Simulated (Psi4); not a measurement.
# UPBE0/aug-cc-pVDZ run of SiCNF2 (SMILES N#C[Si](F)F), part 2 of 2

Psi4 1.11.

## Step 3: The singlet cation, same level

cf2nsi.in reads:

```
memory 1.6 GB

molecule {
  1 1
  N      2.69493843    -2.08587970     2.57815335
  C      1.40406651    -1.07034088     1.14800862
  Si    -0.36433920     0.40459036    -1.46170316
  F     -3.12863057    -0.72263127    -1.43146754
  F     -0.51192681     3.33517764    -0.91141491
  units au
  symmetry c1
  no_reorient
  no_com
}

set {
  basis                aug-cc-pVDZ
  puream               true
  e_convergence        1e-09
  d_convergence        1e-08
  scf_type             pk
  dft_radial_points    99
  dft_spherical_points 590
}

e_tot = gradient("pbe0")
```

The run is started by

```
$ psi4 -i cf2nsi.in -o cf2nsi.out -n 1
```

cf2nsi.out:

```text
Psi4 1.11 release

gradient() will perform analytic gradient computation.

   => Loading Basis Set <=

    Name: AUG-CC-PVDZ
    Role: ORBITAL
    Keyword: BASIS

         ---------------------------------------------------------
                                   SCF
                              RKS Reference
                        1 Threads,   1525 MiB Core
         ---------------------------------------------------------

  ==> Geometry <==

    Molecular point group: c1
    Full point group: C1

    Geometry (in Bohr), charge = 1, multiplicity = 1:

       Center              X                  Y                   Z               Mass
    ------------   -----------------  -----------------  -----------------  -----------------
         N            2.694938430000    -2.085879700000     2.578153350000    14.003074004430
         C            1.404066510000    -1.070340880000     1.148008620000    12.000000000000
         SI          -0.364339200000     0.404590360000    -1.461703160000    27.976926534650
         F           -3.128630570000    -0.722631270000    -1.431467540000    18.998403162730
         F           -0.511926810000     3.335177640000    -0.911414910000    18.998403162730

  Running in c1 symmetry.

  Rotational constants: A =      0.23988  B =      0.09712  C =      0.07369 [cm^-1]
  Rotational constants: A =   7191.52326  B =   2911.58487  C =   2209.04126 [MHz]
  Nuclear repulsion =  200.026103029571516

  Charge       = 1
  Multiplicity = 1
  Electrons    = 44
  Nalpha       = 22
  Nbeta        = 22

  ==> Algorithm <==

  SCF Algorithm Type is PK.
  DIIS enabled.
  MOM disabled.
  Fractional occupation disabled.
  Guess Type is SAD.
  Energy threshold   = 1.00e-09
  Density threshold  = 1.00e-08
  Integral threshold = 1.00e-12

  ==> Primary Basis <==

  Basis Set: AUG-CC-PVDZ
    Blend: AUG-CC-PVDZ
    Number of shells: 47
    Number of basis functions: 119
    Number of Cartesian functions: 129
    Spherical Harmonics?: true
    Max angular momentum: 2

  ==> DFT Potential <==

   => LibXC <=

    Version 7.1.2

   => Composite Functional: PBE0 <=

    PBE0 Hyb-GGA Exchange-Correlation Functional

    Deriv               =              1
    GGA                 =           TRUE
    Meta                =          FALSE

    Exchange Hybrid     =           TRUE
    MP2 Hybrid          =          FALSE

   => Exchange Functionals <=

    0.7500   Perdew, Burke & Ernzerhof

   => Exact (HF) Exchange <=

    0.2500               HF

   => Correlation Functionals <=

    1.0000   Perdew, Burke & Ernzerhof

   => LibXC Density Thresholds  <==

    XC_HYB_GGA_XC_PBEH:  1.00E-15

   => Molecular Quadrature <=

    Radial Scheme          =       TREUTLER
    Pruning Scheme         =           NONE
    Nuclear Scheme         =       TREUTLER

    Blocking Scheme        =         OCTREE
    BS radius alpha        =              1
    Pruning alpha          =              1
    Radial Points          =             99
    Spherical Points       =            590
    Total Points           =         284143
    Total Blocks           =           2130
    Max Points             =            256
    Max Functions          =            119
    Weights Tolerance      =       1.00E-15

  ==> Integral Setup <==

  Using in-core PK algorithm.
   Calculation information:
      Number of atoms:                   5
      Number of AO shells:              47
      Number of primitives:            153
      Number of atomic orbitals:       129
      Number of basis functions:       119

      Integral cutoff                 1.00e-12
      Number of threads:                 1

  Performing in-core PK
  Using 50986740 doubles for integral storage.
  We computed 611574 shell quartets total.
  Whereas there are 636756 unique shell quartets.

  ==> DiskJK: Disk-Based J/K Matrices <==

    J tasked:                  Yes
    K tasked:                  Yes
    wK tasked:                  No
    Memory [MiB]:             1029
    Schwarz Cutoff:          1E-12

  Cached 12.5% of DFT collocation blocks in 0.104 [GiB].

  Minimum eigenvalue in the overlap matrix is 3.5970546952E-04.
  Reciprocal condition number of the overlap matrix is 5.2835219182E-05.
    Using symmetric orthogonalization.

  ==> Pre-Iterations <==

  SCF Guess: Superposition of Atomic Densities via on-the-fly atomic UHF (no occupation information).

   -------------------------
    Irrep   Nso     Nmo
   -------------------------
     A        119     119
   -------------------------
    Total     119     119
   -------------------------

  ==> Iterations <==

                        Total Energy        Delta E     RMS |[F,P]|

   @RKS iter SAD:  -580.90980796728263   -5.80910e+02   0.00000e+00
   @RKS iter   1:  -581.07749004580205   -1.67682e-01   5.70208e-03 DIIS/ADIIS
   @RKS iter   2:  -578.48186311041889    2.59563e+00   1.56055e-02 DIIS/ADIIS
   @RKS iter   3:  -581.14044399925342   -2.65858e+00   5.16405e-03 DIIS/ADIIS
   @RKS iter   4:  -581.29853601879347   -1.58092e-01   8.14526e-04 DIIS/ADIIS
   @RKS iter   5:  -581.30752383533354   -8.98782e-03   2.79333e-04 DIIS/ADIIS
   @RKS iter   6:  -581.30794684658474   -4.23011e-04   1.71654e-04 DIIS/ADIIS
   @RKS iter   7:  -581.30809941749988   -1.52571e-04   6.20535e-05 DIIS
   @RKS iter   8:  -581.30813253478527   -3.31173e-05   1.16916e-05 DIIS
   @RKS iter   9:  -581.30813371158524   -1.17680e-06   1.54836e-06 DIIS
   @RKS iter  10:  -581.30813374110812   -2.95229e-08   3.05688e-07 DIIS
   @RKS iter  11:  -581.30813374296849   -1.86037e-09   8.08435e-08 DIIS
   @RKS iter  12:  -581.30813374316051   -1.92017e-10   1.15214e-08 DIIS
   @RKS iter  13:  -581.30813374316506   -4.54747e-12   4.86113e-09 DIIS
  Energy and wave function converged.

  ==> Post-Iterations <==

   Electrons on quadrature grid:
      Ntotal   =   43.9999957964 ; deviation = -4.204e-06

    Orbital Energies [Eh]
    ---------------------

    Doubly Occupied:

       1A    -66.755108     2A    -25.101234     3A    -25.101230
       4A    -14.687839     5A    -10.538707     6A     -5.803752
       7A     -4.141742     8A     -4.137669     9A     -4.135740
      10A     -1.542534    11A     -1.523125    12A     -1.203220
      13A     -0.916105    14A     -0.821434    15A     -0.808605
      16A     -0.772690    17A     -0.743064    18A     -0.741129
      19A     -0.729025    20A     -0.633871    21A     -0.620944
      22A     -0.620804

    Virtual:

      23A     -0.470528    24A     -0.288586    25A     -0.277982
      26A     -0.162966    27A     -0.161563    28A     -0.152625
      29A     -0.130870    30A     -0.106823    31A     -0.084698
      32A     -0.070378    33A     -0.055322    34A     -0.049616
      35A     -0.040949    36A     -0.034228    37A     -0.020444
      38A     -0.008728    39A      0.031387    40A      0.039688
      41A      0.041239    42A      0.042649    43A      0.048520
      44A      0.051408    45A      0.072149    46A      0.079628
      47A      0.090027    48A      0.098862    49A      0.109116
      50A      0.134694    51A      0.150462    52A      0.171185
      53A      0.182646    54A      0.209966    55A      0.224941
      56A      0.235726    57A      0.240825    58A      0.256116
      59A      0.293668    60A      0.323496    61A      0.335176
      62A      0.397875    63A      0.418929    64A      0.433449
      65A      0.435532    66A      0.454588    67A      0.498751
      68A      0.530856    69A      0.575778    70A      0.591103
      71A      0.625575    72A      0.629289    73A      0.664067
      74A      0.694773    75A      0.697730    76A      0.829095
      77A      0.910514    78A      0.933361    79A      0.953765
      80A      1.040148    81A      1.063869    82A      1.067554
      83A      1.093954    84A      1.097208    85A      1.106090
      86A      1.150802    87A      1.162013    88A      1.175819
      89A      1.195977    90A      1.201430    91A      1.231817
      92A      1.231928    93A      1.314835    94A      1.322171
      95A      1.431190    96A      1.483280    97A      1.510935
      98A      1.561888    99A      1.708416   100A      1.710000
     101A      1.989055   102A      2.074604   103A      2.074679
     104A      2.295757   105A      2.322733   106A      2.474583
     107A      2.538257   108A      2.565508   109A      2.874546
     110A      4.161504   111A      4.174201   112A      4.174704
     113A      4.221569   114A      4.284236   115A      4.314365
     116A      4.328316   117A      4.335624   118A      4.370926
     119A      4.374341

    Final Occupation by Irrep:
              A
    DOCC [    22 ]
    NA   [    22 ]
    NB   [    22 ]

  @RKS Final Energy:  -581.30813374316506

   => Energetics <=

    Nuclear Repulsion Energy =            200.0261030295715159
    One-Electron Energy =               -1189.7675603677362233
    Two-Electron Energy =                 448.8320881825400761
    DFT Exchange-Correlation Energy =     -40.3987645875402990
    Empirical Dispersion Energy =           0.0000000000000000
    VV10 Nonlocal Energy =                  0.0000000000000000
    Total Energy =                       -581.3081337431650581

Computation Completed

Properties will be evaluated at   0.000000,   0.000000,   0.000000 [a0]

Properties computed using the SCF density matrix

 Multipole Moments:

 ------------------------------------------------------------------------------------
     Multipole            Electronic (a.u.)      Nuclear  (a.u.)        Total (a.u.)
 ------------------------------------------------------------------------------------

 L = 1.  Multiply by 2.5417464519 to convert [e a0] to [Debye]
 Dipole X            :         10.7134413          -10.5767971            0.1366442
 Dipole Y            :         -8.0033685            8.1539792            0.1506107
 Dipole Z            :         14.6138304          -16.6146611           -2.0008307
 Magnitude           :                                                    2.0111387

 ------------------------------------------------------------------------------------

	total time  =         17 seconds =       0.28 minutes

         ------------------------------------------------------------
                                   SCF GRAD
         ------------------------------------------------------------

  ==> Geometry <==

    Molecular point group: c1
    Full point group: C1

    Geometry (in Bohr), charge = 1, multiplicity = 1:

       Center              X                  Y                   Z               Mass
    ------------   -----------------  -----------------  -----------------  -----------------
         N            2.694938430000    -2.085879700000     2.578153350000    14.003074004430
         C            1.404066510000    -1.070340880000     1.148008620000    12.000000000000
         SI          -0.364339200000     0.404590360000    -1.461703160000    27.976926534650
         F           -3.128630570000    -0.722631270000    -1.431467540000    18.998403162730
         F           -0.511926810000     3.335177640000    -0.911414910000    18.998403162730

  Nuclear repulsion =  200.026103029571516

  ==> Basis Set <==

  Basis Set: AUG-CC-PVDZ
    Blend: AUG-CC-PVDZ
    Number of shells: 47
    Number of basis functions: 119
    Number of Cartesian functions: 129
    Spherical Harmonics?: true
    Max angular momentum: 2

  ==> DirectJKGrad: Integral-Direct SCF Gradients <==

    Gradient:                    1
    J tasked:                  Yes
    K tasked:                  Yes
    wK tasked:                  No
    Integrals threads:           1
    Schwarz Cutoff:          1E-12

  ==> DFT Potential <==

   => LibXC <=

    Version 7.1.2

   => Composite Functional: PBE0 <=

    PBE0 Hyb-GGA Exchange-Correlation Functional

    Deriv               =              1
    GGA                 =           TRUE
    Meta                =          FALSE

    Exchange Hybrid     =           TRUE
    MP2 Hybrid          =          FALSE

   => Exchange Functionals <=

    0.7500   Perdew, Burke & Ernzerhof

   => Exact (HF) Exchange <=

    0.2500               HF

   => Correlation Functionals <=

    1.0000   Perdew, Burke & Ernzerhof

   => LibXC Density Thresholds  <==

    XC_HYB_GGA_XC_PBEH:  1.00E-15

   => Molecular Quadrature <=

    Radial Scheme          =       TREUTLER
    Pruning Scheme         =           NONE
    Nuclear Scheme         =       TREUTLER

    Blocking Scheme        =         OCTREE
    BS radius alpha        =              1
    Pruning alpha          =              1
    Radial Points          =             99
    Spherical Points       =            590
    Total Points           =         284143
    Total Blocks           =           2130
    Max Points             =            256
    Max Functions          =            119
    Weights Tolerance      =       1.00E-15

  -Total Gradient:
     Atom            X                  Y                   Z
    ------   -----------------  -----------------  -----------------
       1       -0.018273038473     0.015130591543    -0.026125400017
       2        0.010504353148    -0.014051776672     0.056768804806
       3        0.022854704040    -0.004541185651    -0.079582795975
       4       -0.005275928900     0.005273956383     0.024936050604
       5       -0.009841222839    -0.001794786552     0.024028972224

	total time  =         15 seconds =       0.25 minutes

    Psi4 run time: 0:00:31.61
```

Wall time 32 s (1 thread of Intel Xeon 6975P-C (Granite Rapids), shared host); peak memory 0.79 GiB.

## Step 4: Outcome

The summary covers parts 1 to 2.

Level: UPBE0/aug-cc-pVDZ.

| quantity | value |
| --- | --- |
| doublet SiCNF2: total energy | -581.69753 Eh |
| doublet SiCNF2: dipole moment | 2.33 D |
| doublet SiCNF2: HOMO energy (highest over α and β) | -8.10 eV |
| doublet SiCNF2: LUMO energy (lowest over α and β) | -3.93 eV |
| doublet SiCNF2: ⟨S²⟩ | 0.752 |
| doublet SiCNF2: largest force on an atom | 1.853 eV/Å |
| singlet cation: total energy | -581.30813 Eh |
| singlet cation: HOMO energy | -16.89 eV |
| singlet cation: LUMO energy | -12.80 eV |
| singlet cation: HOMO–LUMO gap | 4.09 eV |
| singlet cation: largest force on an atom | 4.264 eV/Å |
| vertical ionisation energy (to the singlet cation) | 10.596 eV |

**Reading.** Removing an electron at fixed nuclei costs 10.60 eV (1022 kJ/mol). The largest force (doublet SiCNF2) is 1.85 eV/Å: the shape isn't a stationary point for this species at this level. Only the singlet of the ionised species was computed; a triplet could lie lower.
